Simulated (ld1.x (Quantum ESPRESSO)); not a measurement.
**A PAW potential for Pb, from input to tests**

Do these settings give a usable potential? It is generated, then checked for transferability, scattering, ghosts and hardness.

Method: ld1.x (Quantum ESPRESSO) 7.5, PBE, scalar-relativistic.

### Step 1. Starting point

The settings as typed:

* element: lead (Pb, Z = 82)
* type: PAW
* frozen core: [Kr] 4d10 4f14
* valence charge: 22
* reference configuration: 5s2 5p6 5d10 6s2 6p1.5 (charge +0.5)
* partial waves: 5s (bound): rcut 1.20, rcutus 1.40 bohr; 6s (bound): rcut 1.20, rcutus 1.40 bohr; 5p (bound): rcut 1.30, rcutus 1.45 bohr; 6p (bound): rcut 1.30, rcutus 1.45 bohr; 5d (bound): rcut 1.80, rcutus 2.15 bohr; 5d channel at -1.15 Ry: rcut 1.80, rcutus 2.15 bohr
* local potential: all-electron potential smoothed inside 1.80 bohr (lloc = -1)
* core correction: a·sin(br)/r model core, default radius (core density twice the valence density)
* augmentation charge: BESSEL, radius 1.30 bohr

### Step 2. Generating the potential

The input, Pb.in:

```
 &input
   title='Pb', zed=82., rel=1, dft='PBE', iswitch=3,
   config='[Xe] 4f14 5d10 6s2 6p1.5',
   nld=3, rlderiv=2.35, eminld=-13.0, emaxld=5.0, deld=0.04
 /
 &inputp
   pseudotype=3, lpaw=.true., tm=.true., lloc=-1, rcloc=1.80,
   nlcc=.true.,
   which_augfun='BESSEL', rmatch_augfun=1.30,
   file_pseudopw='Pb.UPF', file_wfcaegen='ae.wfc', file_wfcncgen='nc.wfc', file_beta='beta', file_chi='chi', file_wfcusgen='us.wfc'
 /
6
5S  1  0   2.00   0.00  1.20  1.40  0.0
6S  2  0   2.00   0.00  1.20  1.40  0.0
5P  2  1   6.00   0.00  1.30  1.45  0.0
6P  3  1   1.50   0.00  1.30  1.45  0.0
5D  3  2  10.00   0.00  1.80  2.15  0.0
5D  3  2   0.00  -1.15  1.80  2.15  0.0
 &test
   configts(1)='5s2 5p6 5d10 6s2 6p1.5'
 /
```

Command:

```console
ld1.x < Pb.in > Pb.out
```

Output in Pb.out (without the banner and most projector matrices):

```text
     Program LD1 v.7.5
     --------------------------- All-electron run ----------------------------

     Pb
     scalar relativistic calculation

     atomic number is 82.00
     dft =PBE   lsd =0 sic =0 latt =0  beta=0.20 tr2=1.0E-14
     Exchange-correlation= PBE
                           (   1   4   3   4   0   0   0)
     mesh =1281 r(mesh) =  98.81810 a.u. xmin = -7.00 dx = 0.01250
     1 Ry =  13.60569312 eV, c = 137.03599908

     n l     nl                  e(Ry)          e(Ha)          e(eV)
     1 0     1S 1( 2.00)     -6478.3368     -3239.1684    -88142.2624
     2 0     2S 1( 2.00)     -1158.9255      -579.4628    -15767.9848
     2 1     2P 1( 6.00)      -993.9133      -496.9567    -13522.8796
     3 0     3S 1( 2.00)      -278.4066      -139.2033     -3787.9145
     3 1     3P 1( 6.00)      -231.1039      -115.5519     -3144.3286
     4 0     4S 1( 2.00)       -63.2411       -31.6205      -860.4388
     4 1     4P 1( 6.00)       -47.7432       -23.8716      -649.5790
     3 2     3D 1(10.00)      -182.9175       -91.4587     -2488.7192
     5 0     5S 1( 2.00)       -10.8635        -5.4318      -147.8055
     5 1     5P 1( 6.00)        -6.5767        -3.2884       -89.4812
     4 2     4D 1(10.00)       -29.8213       -14.9106      -405.7390
     4 3     4F 1(14.00)       -10.0354        -5.0177      -136.5382
     5 2     5D 1(10.00)        -1.8238        -0.9119       -24.8141
     6 0     6S 1( 2.00)        -1.1372        -0.5686       -15.4730
     6 1     6P 1( 1.50)        -0.4799        -0.2400        -6.5295

     final scf error:  6.2E-15 reached in  22 iterations

     Etot =  -41763.641607 Ry,  -20881.820804 Ha, -568223.291409 eV

     Ekin =   47222.085621 Ry,   23611.042810 Ha,  642489.205585 eV
     Encl = -104270.773851 Ry,  -52135.386925 Ha,-1418676.150714 eV
     Eh   =   16057.646346 Ry,    8028.823173 Ha,  218475.408455 eV
     Exc  =    -772.599723 Ry,    -386.299861 Ha,  -10511.754735 eV

     normalization and overlap integrals

     s(1S/1S) =  1.000000  <r> =   0.0160  <r2> =    0.0004  r(max) =   0.0099
     s(2S/2S) =  1.000000  <r> =   0.0676  <r2> =    0.0054  r(max) =   0.0575
     s(2P/2P) =  1.000000  <r> =   0.0614  <r2> =    0.0046  r(max) =   0.0476
     s(3S/3S) =  1.000000  <r> =   0.1745  <r2> =    0.0348  r(max) =   0.1601
     s(3P/3P) =  1.000000  <r> =   0.1765  <r2> =    0.0361  r(max) =   0.1622
     s(4S/4S) =  1.000000  <r> =   0.3842  <r2> =    0.1665  r(max) =   0.3609
     s(4P/4P) =  1.000000  <r> =   0.4100  <r2> =    0.1909  r(max) =   0.3842
     s(3D/3D) =  1.000000  <r> =   0.1599  <r2> =    0.0299  r(max) =   0.1311
     s(5S/5S) =  1.000000  <r> =   0.8535  <r2> =    0.8161  r(max) =   0.7932
     s(5P/5P) =  1.000000  <r> =   0.9771  <r2> =    1.0769  r(max) =   0.8766
     s(4D/4D) =  1.000000  <r> =   0.4310  <r2> =    0.2143  r(max) =   0.3890
     s(4F/4F) =  1.000000  <r> =   0.4539  <r2> =    0.2467  r(max) =   0.3520
     s(5D/5D) =  1.000000  <r> =   1.3030  <r2> =    1.9781  r(max) =   1.0707
     s(6S/6S) =  1.000000  <r> =   2.2791  <r2> =    5.8851  r(max) =   1.9509
     s(6P/6P) =  1.000000  <r> =   3.1715  <r2> =   11.5940  r(max) =   2.5684

     ------------------------ End of All-electron run ------------------------

     --------------------- Generating PAW atomic setup --------------------

      Generating local potential from pseudized AE potential:
      Matching radius rcloc =   1.8000

      Local pseudo, rcloc= 1.810 Estimated cut-off energy=     7.58 Ry

      Computing core charge for nlcc:

       r > 0.67 : true rho core
       r < 0.67 : rho core = a sin(br)/r    a=  69.65  b=   3.98

      Integrated core pseudo-charge :  15.40
      Wfc-us  5S rcutus= 1.410  Estimated cut-off energy=    28.40 Ry
      Wfc-us  6S rcutus= 1.410  Estimated cut-off energy=    57.25 Ry
      Wfc-us  5P rcutus= 1.445  Estimated cut-off energy=    40.86 Ry
      Wfc-us  6P rcutus= 1.445  Estimated cut-off energy=    74.02 Ry
      Wfc-us  5D rcutus= 2.156  Estimated cut-off energy=    26.09 Ry
      Wfc-us  5D rcutus= 2.156  Estimated cut-off energy=    39.64 Ry

     Required augmentation: BESSEL   radius:    1.300000
     Suggested rho cutoff for augmentation:  58.06 Ry

     Estimated PAW energy =-1116.430231 Ryd

     The PAW screened D coefficients
     4.57490     3.85365     0.00000     0.00000     0.00000     0.00000
     3.85365     1.65135     0.00000     0.00000     0.00000     0.00000
     0.00000     0.00000    -2.18755    -0.04543     0.00000     0.00000
     0.00000     0.00000    -0.04543    -0.25402     0.00000     0.00000
     0.00000     0.00000     0.00000     0.00000    -1.55020    -0.74749
     0.00000     0.00000     0.00000     0.00000    -0.74749    -0.46690

     The PAW descreened D coefficients (US)
    -0.89044    -0.38362     0.00000     0.00000     0.00000     0.00000
    -0.38362    -1.01051     0.00000     0.00000     0.00000     0.00000
     0.00000     0.00000    -2.00618    -1.56051     0.00000     0.00000
     0.00000     0.00000    -1.56051    -1.27169     0.00000     0.00000
     0.00000     0.00000     0.00000     0.00000     7.43708     3.16422
     0.00000     0.00000     0.00000     0.00000     3.16422     0.92063

     ------------------- End of pseudopotential generation -------------------

     [... the all-electron block is printed once more ...]


     Computing logarithmic derivative in   2.33859
     Computing logarithmic derivative in   2.33859
     Computing the partial wave expansion
     R is outside the sphere for l=    0 j= 0.00
     R is outside the sphere for l=    0 j= 0.00
     R is outside the sphere for l=    1 j= 0.00
     R is outside the sphere for l=    1 j= 0.00
     R is outside the sphere for l=    2 j= 0.00
     R is outside the sphere for l=    2 j= 0.00

     ---------------------- Testing the pseudopotential ----------------------

     Pb
     scalar relativistic calculation

     atomic number is 82.00   valence charge is 22.00
     dft = SLA  PW   PBX  PBC   lsd =0 sic =0 latt =0  beta=0.20 tr2=1.0E-14
     mesh =1281 r(mesh) =  98.81810 xmin = -7.00 dx = 0.01250

     n l     nl             e AE (Ry)        e PS (Ry)    De AE-PS (Ry)
     1 0     5S   1( 2.00)      -10.86350      -10.86740        0.00390
     2 1     5P   1( 6.00)       -6.57675       -6.57883        0.00209
     3 2     5D   1(10.00)       -1.82380       -1.82668        0.00288
     2 0     6S   1( 2.00)       -1.13725       -1.13796        0.00072
     3 1     6P   1( 1.50)       -0.47991       -0.47992        0.00001

     eps = 9.9E-15  iter = 21

     Etot =  -41763.641607 Ry,  -20881.820804 Ha, -568223.291409 eV
     Etotps = -1116.430241 Ry,    -558.215121 Ha,  -15189.807254 eV

     Ekin =     626.361350 Ry,     313.180675 Ha,    8522.080308 eV
     Encl =   -1285.365344 Ry,    -642.682672 Ha,  -17488.286421 eV
     Ehrt =     315.171037 Ry,     157.585519 Ha,    4288.120411 eV
     Ecxc =    -772.597284 Ry,    -386.298642 Ha,  -10511.721552 eV
     (Ecc =     -49.943787 Ry,     -24.971894 Ha,    -679.519843 eV)

     ---------------------- End of pseudopotential test ----------------------
```

Run time: 2.1 s. Hardware: 1 thread of Neoverse-V2, shared host. (Generation and the later configuration tests together.)

All-electron and pseudo partial waves u(r) = r·R(r), from the program's wave files:

```
r (bohr)    6s AE    6s PS    6p AE    6p PS
   0.108   0.1489   0.3146  -0.1066  -0.0375
   0.215  -0.0819   0.5792   0.0400  -0.1374
   0.322  -0.2421   0.7601   0.1735  -0.2699
   0.430  -0.0177   0.8371   0.0690  -0.3978
   0.538   0.2463   0.8074  -0.1036  -0.4843
   0.645   0.3745   0.6892  -0.2277  -0.5079
   0.752   0.3589   0.5107  -0.2757  -0.4672
   0.860   0.2426   0.3009  -0.2569  -0.3746
   0.968   0.0757   0.0890  -0.1917  -0.2531
   1.075  -0.1022  -0.1045  -0.1013  -0.1260
   1.182  -0.2697  -0.2733  -0.0006  -0.0067
   1.290  -0.4161  -0.4171   0.1015   0.1011
   1.398  -0.5349  -0.5349   0.1976   0.1977
   1.505  -0.6254  -0.6254   0.2837   0.2837
   1.612  -0.6908  -0.6908   0.3592   0.3592
   1.720  -0.7344  -0.7344   0.4243   0.4243
   1.828  -0.7589  -0.7589   0.4784   0.4784
   1.935  -0.7677  -0.7677   0.5221   0.5221
   2.042  -0.7643  -0.7643   0.5567   0.5567
   2.150  -0.7510  -0.7510   0.5833   0.5833
   2.258  -0.7301  -0.7301   0.6025   0.6025
   2.365  -0.7038  -0.7038   0.6151   0.6151
   2.472  -0.6737  -0.6737   0.6223   0.6223
   2.580  -0.6405  -0.6405   0.6246   0.6246
   2.688  -0.6058  -0.6058   0.6227   0.6227
   2.795  -0.5706  -0.5706   0.6174   0.6174
```

### Step 3. Configuration tests

The input, Pb.test.in:

```
 &input
   title='Pb', zed=82., rel=1, dft='PBE', iswitch=2,
   config='[Xe] 4f14 5d10 6s2 6p1.5'
 /
 &test
   file_pseudo='Pb.UPF', nconf=8,
   configts(1)='5s2 5p6 5d10 6s2 6p1.5',
   configts(2)='5s2 5p6 5d10 6s2 6p2',
   configts(3)='5s2 5p6 5d10 6s2 6p1',
   configts(4)='5s2 5p6 5d10 6s2 6p0',
   configts(5)='5s2 5p6 5d10 6s0 6p4',
   configts(6)='5s2 5p6 5d9 6s2 6p2',
   configts(7)='5s2 5p6 5d10 6s0 6p0',
   configts(8)='5s1 5p6 5d10 6s2 6p2'
 /
```

Command:

```console
ld1.x < Pb.test.in > Pb.test.out
```

Pb.test.out, the pseudopotential blocks, each with the warnings that came before it:

```text
     ---------------------- Testing the pseudopotential ----------------------

     Pb
     scalar relativistic calculation

     atomic number is 82.00   valence charge is 22.00
     dft =SLA  PW   PBX  PBC   lsd =0 sic =0 latt =0  beta=0.20 tr2=1.0E-14
     mesh =1281 r(mesh) =  98.81810 xmin = -7.00 dx = 0.01250

     n l     nl             e AE (Ry)        e PS (Ry)    De AE-PS (Ry)
     1 0     5S   1( 2.00)      -10.86350      -10.86740        0.00390
     2 1     5P   1( 6.00)       -6.57675       -6.57883        0.00209
     3 2     5D   1(10.00)       -1.82380       -1.82668        0.00288
     2 0     6S   1( 2.00)       -1.13725       -1.13796        0.00072
     3 1     6P   1( 1.50)       -0.47991       -0.47992        0.00001

     eps = 9.2E-15  iter = 21

     Etot =  -41763.641607 Ry,  -20881.820804 Ha, -568223.291409 eV
     Etotps = -1116.430241 Ry,    -558.215121 Ha,  -15189.807254 eV

     Ekin =     626.361349 Ry,     313.180675 Ha,    8522.080304 eV
     Encl =   -1285.365344 Ry,    -642.682672 Ha,  -17488.286418 eV
     Ehrt =     315.171037 Ry,     157.585519 Ha,    4288.120412 eV
     Ecxc =    -772.597284 Ry,    -386.298642 Ha,  -10511.721552 eV
     (Ecc =     -49.943787 Ry,     -24.971894 Ha,    -679.519843 eV)

     ---------------------- End of pseudopotential test ----------------------

     ---------------------- Testing the pseudopotential ----------------------

     Pb
     [...]
     n l     nl             e AE (Ry)        e PS (Ry)    De AE-PS (Ry)
     1 0     5S   1( 2.00)      -10.59565      -10.59966        0.00401
     2 1     5P   1( 6.00)       -6.30873       -6.31083        0.00210
     3 2     5D   1(10.00)       -1.55649       -1.55942        0.00293
     2 0     6S   1( 2.00)       -0.88491       -0.88562        0.00071
     3 1     6P   1( 2.00)       -0.25706       -0.25703       -0.00002

     eps = 9.5E-16  iter = 22

     Etot =  -41763.824751 Ry,  -20881.912375 Ha, -568225.783202 eV
     Etotps = -1116.613453 Ry,    -558.306726 Ha,  -15192.299977 eV
     dEtot_ae =      -0.183143 Ry
     dEtot_ps =      -0.183212 Ry,   Delta E=       0.000068 Ry

     [...]
     ---------------------- End of pseudopotential test ----------------------

     ---------------------- Testing the pseudopotential ----------------------

     Pb
     [...]
     n l     nl             e AE (Ry)        e PS (Ry)    De AE-PS (Ry)
     1 0     5S   1( 2.00)      -11.16161      -11.16427        0.00266
     2 1     5P   1( 6.00)       -6.87500       -6.87644        0.00144
     3 2     5D   1(10.00)       -2.12059       -2.12258        0.00199
     2 0     6S   1( 2.00)       -1.41319       -1.41369        0.00050
     3 1     6P   1( 1.00)       -0.72442       -0.72444        0.00002

     eps = 1.6E-17  iter = 18

     Etot =  -41763.341467 Ry,  -20881.670733 Ha, -568219.207784 eV
     Etotps = -1116.129947 Ry,    -558.064973 Ha,  -15185.721538 eV
     dEtot_ae =       0.300141 Ry
     dEtot_ps =       0.300295 Ry,   Delta E=      -0.000154 Ry

     [...]
     ---------------------- End of pseudopotential test ----------------------

     ---------------------- Testing the pseudopotential ----------------------

     Pb
     [...]
     n l     nl             e AE (Ry)        e PS (Ry)    De AE-PS (Ry)
     1 0     5S   1( 2.00)      -11.82838      -11.82514       -0.00324
     2 1     5P   1( 6.00)       -7.54184       -7.53991       -0.00193
     3 2     5D   1(10.00)       -2.78165       -2.77926       -0.00239
     2 0     6S   1( 2.00)       -2.01698       -2.01630       -0.00068
     3 1     6P   1( 0.00)       -1.26226       -1.26208       -0.00019

     eps = 3.2E-15  iter = 25

     Etot =  -41762.353306 Ry,  -20881.176653 Ha, -568205.763176 eV
     Etotps = -1115.141356 Ry,    -557.570678 Ha,  -15172.271072 eV
     dEtot_ae =       1.288301 Ry
     dEtot_ps =       1.288886 Ry,   Delta E=      -0.000584 Ry

     [...]
     ---------------------- End of pseudopotential test ----------------------

     ---------------------- Testing the pseudopotential ----------------------

     Pb
     [...]
     n l     nl             e AE (Ry)        e PS (Ry)    De AE-PS (Ry)
     1 0     5S   1( 2.00)      -10.85583      -10.85165       -0.00418
     2 1     5P   1( 6.00)       -6.56772       -6.56476       -0.00295
     3 2     5D   1(10.00)       -1.79689       -1.79549       -0.00139
     2 0     6S   1( 0.00)       -1.03930       -1.04046        0.00116
     3 1     6P   1( 4.00)       -0.35807       -0.35801       -0.00006

     eps = 4.9E-15  iter = 16

     Etot =  -41762.513921 Ry,  -20881.256960 Ha, -568207.948447 eV
     Etotps = -1115.302164 Ry,    -557.651082 Ha,  -15174.458978 eV
     dEtot_ae =       1.127687 Ry
     dEtot_ps =       1.128077 Ry,   Delta E=      -0.000391 Ry

     [...]
     ---------------------- End of pseudopotential test ----------------------

     Warning: n=1, l=0 expected 0 nodes, found 1
     Warning: n=2, l=1 expected 0 nodes, found 1
     ---------------------- Testing the pseudopotential ----------------------

     Pb
     [...]
     n l     nl             e AE (Ry)        e PS (Ry)    De AE-PS (Ry)
     1 0     5S   1( 2.00)      -11.59388      -11.55599       -0.03788  !
     2 1     5P   1( 6.00)       -7.28418       -7.26268       -0.02151  !
     3 2     5D   1( 9.00)       -2.46197       -2.43474       -0.02723  !
     2 0     6S   1( 2.00)       -1.58464       -1.58571        0.00108
     3 1     6P   1( 2.00)       -0.83129       -0.82940       -0.00190

     eps = 5.4E-15  iter = 16

     Etot =  -41761.828340 Ry,  -20880.914170 Ha, -568198.620652 eV
     Etotps = -1114.632260 Ry,    -557.316130 Ha,  -15165.344478 eV
     dEtot_ae =       1.813267 Ry
     dEtot_ps =       1.797981 Ry,   Delta E=       0.015286 Ry

     [...]
     ---------------------- End of pseudopotential test ----------------------

     ---------------------- Testing the pseudopotential ----------------------

     Pb
     [...]
     n l     nl             e AE (Ry)        e PS (Ry)    De AE-PS (Ry)
     1 0     5S   1( 2.00)      -13.63038      -13.62832       -0.00206
     2 1     5P   1( 6.00)       -9.33853       -9.33668       -0.00184
     3 2     5D   1(10.00)       -4.53253       -4.53226       -0.00028
     2 0     6S   1( 0.00)       -3.52955       -3.53542        0.00587  !
     3 1     6P   1( 0.00)       -2.61115       -2.61275        0.00160

     eps = 6.7E-15  iter = 12

     Etot =  -41756.832614 Ry,  -20878.416307 Ha, -568130.650328 eV
     Etotps = -1109.617597 Ry,    -554.808799 Ha,  -15097.116515 eV
     dEtot_ae =       6.808994 Ry
     dEtot_ps =       6.812644 Ry,   Delta E=      -0.003650 Ry

     [...]
     ---------------------- End of pseudopotential test ----------------------

     Warning: n=3, l=2 expected 0 nodes, found 1
     ---------------------- Testing the pseudopotential ----------------------

     Pb
     [...]
     n l     nl             e AE (Ry)        e PS (Ry)    De AE-PS (Ry)
     1 0     5S   1( 1.00)      -11.78804      -11.73020       -0.05784  !
     2 1     5P   1( 6.00)       -7.44182       -7.41495       -0.02687  !
     3 2     5D   1(10.00)       -2.55804       -2.51718       -0.04086  !
     2 0     6S   1( 2.00)       -1.59953       -1.60247        0.00295
     3 1     6P   1( 2.00)       -0.83560       -0.83276       -0.00284

     eps = 3.5E-15  iter = 16

     Etot =  -41752.655388 Ry,  -20876.327694 Ha, -568073.816279 eV
     Etotps = -1105.463361 Ry,    -552.731681 Ha,  -15040.595251 eV
     dEtot_ae =      10.986219 Ry
     dEtot_ps =      10.966880 Ry,   Delta E=       0.019340 Ry

     [...]
     ---------------------- End of pseudopotential test ----------------------
```

The tests as a table, with energies relative to 5s2 5p6 5d10 6s2 6p1.5. A star marks tests that logged a warning.

| valence configuration | charge | ΔE all-electron (eV) | error AE − PS (meV) |
| --- | --- | --- | --- |
| 5s2 5p6 5d10 6s2 6p2 | 0 | -2.492 | +0.9 |
| 5s2 5p6 5d10 6s2 6p1 | +1 | 4.084 | -2.1 |
| 5s2 5p6 5d10 6s2 6p0 | +2 | 17.528 | -7.9 |
| 5s2 5p6 5d10 6s0 6p4 | 0 | 15.343 | -5.3 |
| 5s2 5p6 5d9 6s2 6p2 * | +1 | 24.671 | +208 |
| 5s2 5p6 5d10 6s0 6p0 | +4 | 92.641 | -50 |
| 5s1 5p6 5d10 6s2 6p2 * | +1 | 149.475 | +263 |

### Step 4. Scattering by logarithmic derivatives

Taken from the files of the generation run. The phase is arctan(r·u′/u) with u = r·R, unwrapped, with energies in Ry. A pole is an energy at which the radial function vanishes at the test radius. The pseudo phase is shifted by a multiple of π to meet the all-electron one at the reference energy. Levels narrower than the energy grid can be missing from the poles. Left out: s, where the overlap operator is not positive , so their phases aren't trusted. The last column is the largest difference on the grid between −1 and +1 Ry.

| channel | radius (bohr) | reference (Ry) | poles AE | poles PS | window around the reference with phases within 0.05 rad (Ry) | largest difference near zero (rad) |
| --- | --- | --- | --- | --- | --- | --- |
| p | 2.34 | -0.48 | -6.54, 3.30 | -6.54, 3.28 | above -6.6 | 0.001 |
| d | 2.34 | -1.82 | -1.52 | -1.52, 4.23 | below 1.2 | 0.022 |

Phases (rad) along the scan:

```
E (Ry)    d AE    d PS    p AE    p PS
-13.00   1.450   1.449   1.445   1.445
-12.04   1.444   1.444   1.439   1.439
-11.08   1.439   1.438   1.433   1.433
-10.12   1.432   1.431   1.425   1.425
 -9.16   1.424   1.424   1.415   1.415
 -8.20   1.415   1.414   1.402   1.402
 -7.24   1.404   1.403   1.377   1.377
 -6.28   1.389   1.388  -1.720  -1.720
 -5.32   1.370   1.369  -1.770  -1.770
 -4.36   1.340   1.339  -1.803  -1.803
 -3.40   1.285   1.284  -1.848  -1.848
 -2.44   1.061   1.058  -1.924  -1.925
 -1.48  -1.590  -1.591  -2.092  -2.092
 -0.52  -1.794  -1.794  -2.688  -2.688
  0.44  -1.933  -1.939  -4.066  -4.067
  1.40  -2.224  -2.307  -4.494  -4.495
  2.36  -3.296  -3.881  -4.637  -4.638
  3.32  -4.261  -4.536  -4.714  -4.715
  4.28  -4.516  -4.720  -4.770  -4.774
```

### Step 5. Cutoff and ghost test in a Bessel basis

A separate test, outside the generator: the pseudo-atom's Hamiltonian at the reference potential is diagonalised in spherical Bessel functions j_l(qr) that vanish at 20 bohr, with q² up to the cutoff.

No cutoffs are read. The overlap operator is not positive in s (lowest eigenvalue -0.439), so the test is not defined there. The ghost test is not conclusive.

### Step 6. Outcome

```
                                                quantity                                                               value
                                                 cutoffs                                                      not determined
                                            bound ghosts                                                      not determined
                       largest miss of a reference level                                                         53 meV (5s)
                            largest test error (AE − PS)  +263 meV, for 5s1 5p6 5d10 6s2 6p2 (one of 2 tests with a warning)
largest phase difference near zero energy, channels read                                                           0.022 rad
         lowest eigenvalue of the overlap (Bessel basis)                                                          -0.439 (s)
```

**Reading.** The overlap operator is not positive definite in s, so a plane-wave run would break down once the basis is large enough. Already in the reference configuration the 5s level is off by 53 meV. By total energies transferability is fair for so large an energy: the largest error is 263 meV on 149.5 eV, for 5s1 5p6 5d10 6s2 6p2. That test lies far up in energy; among those under 40 eV, nearer to bonding, the largest error is 208 meV. No cutoffs are read. Ghosts could not be judged. Near zero energy the phases of the channels with partial waves that could be evaluated agree within 0.022 rad. All of this concerns the isolated atom, not yet a solid.
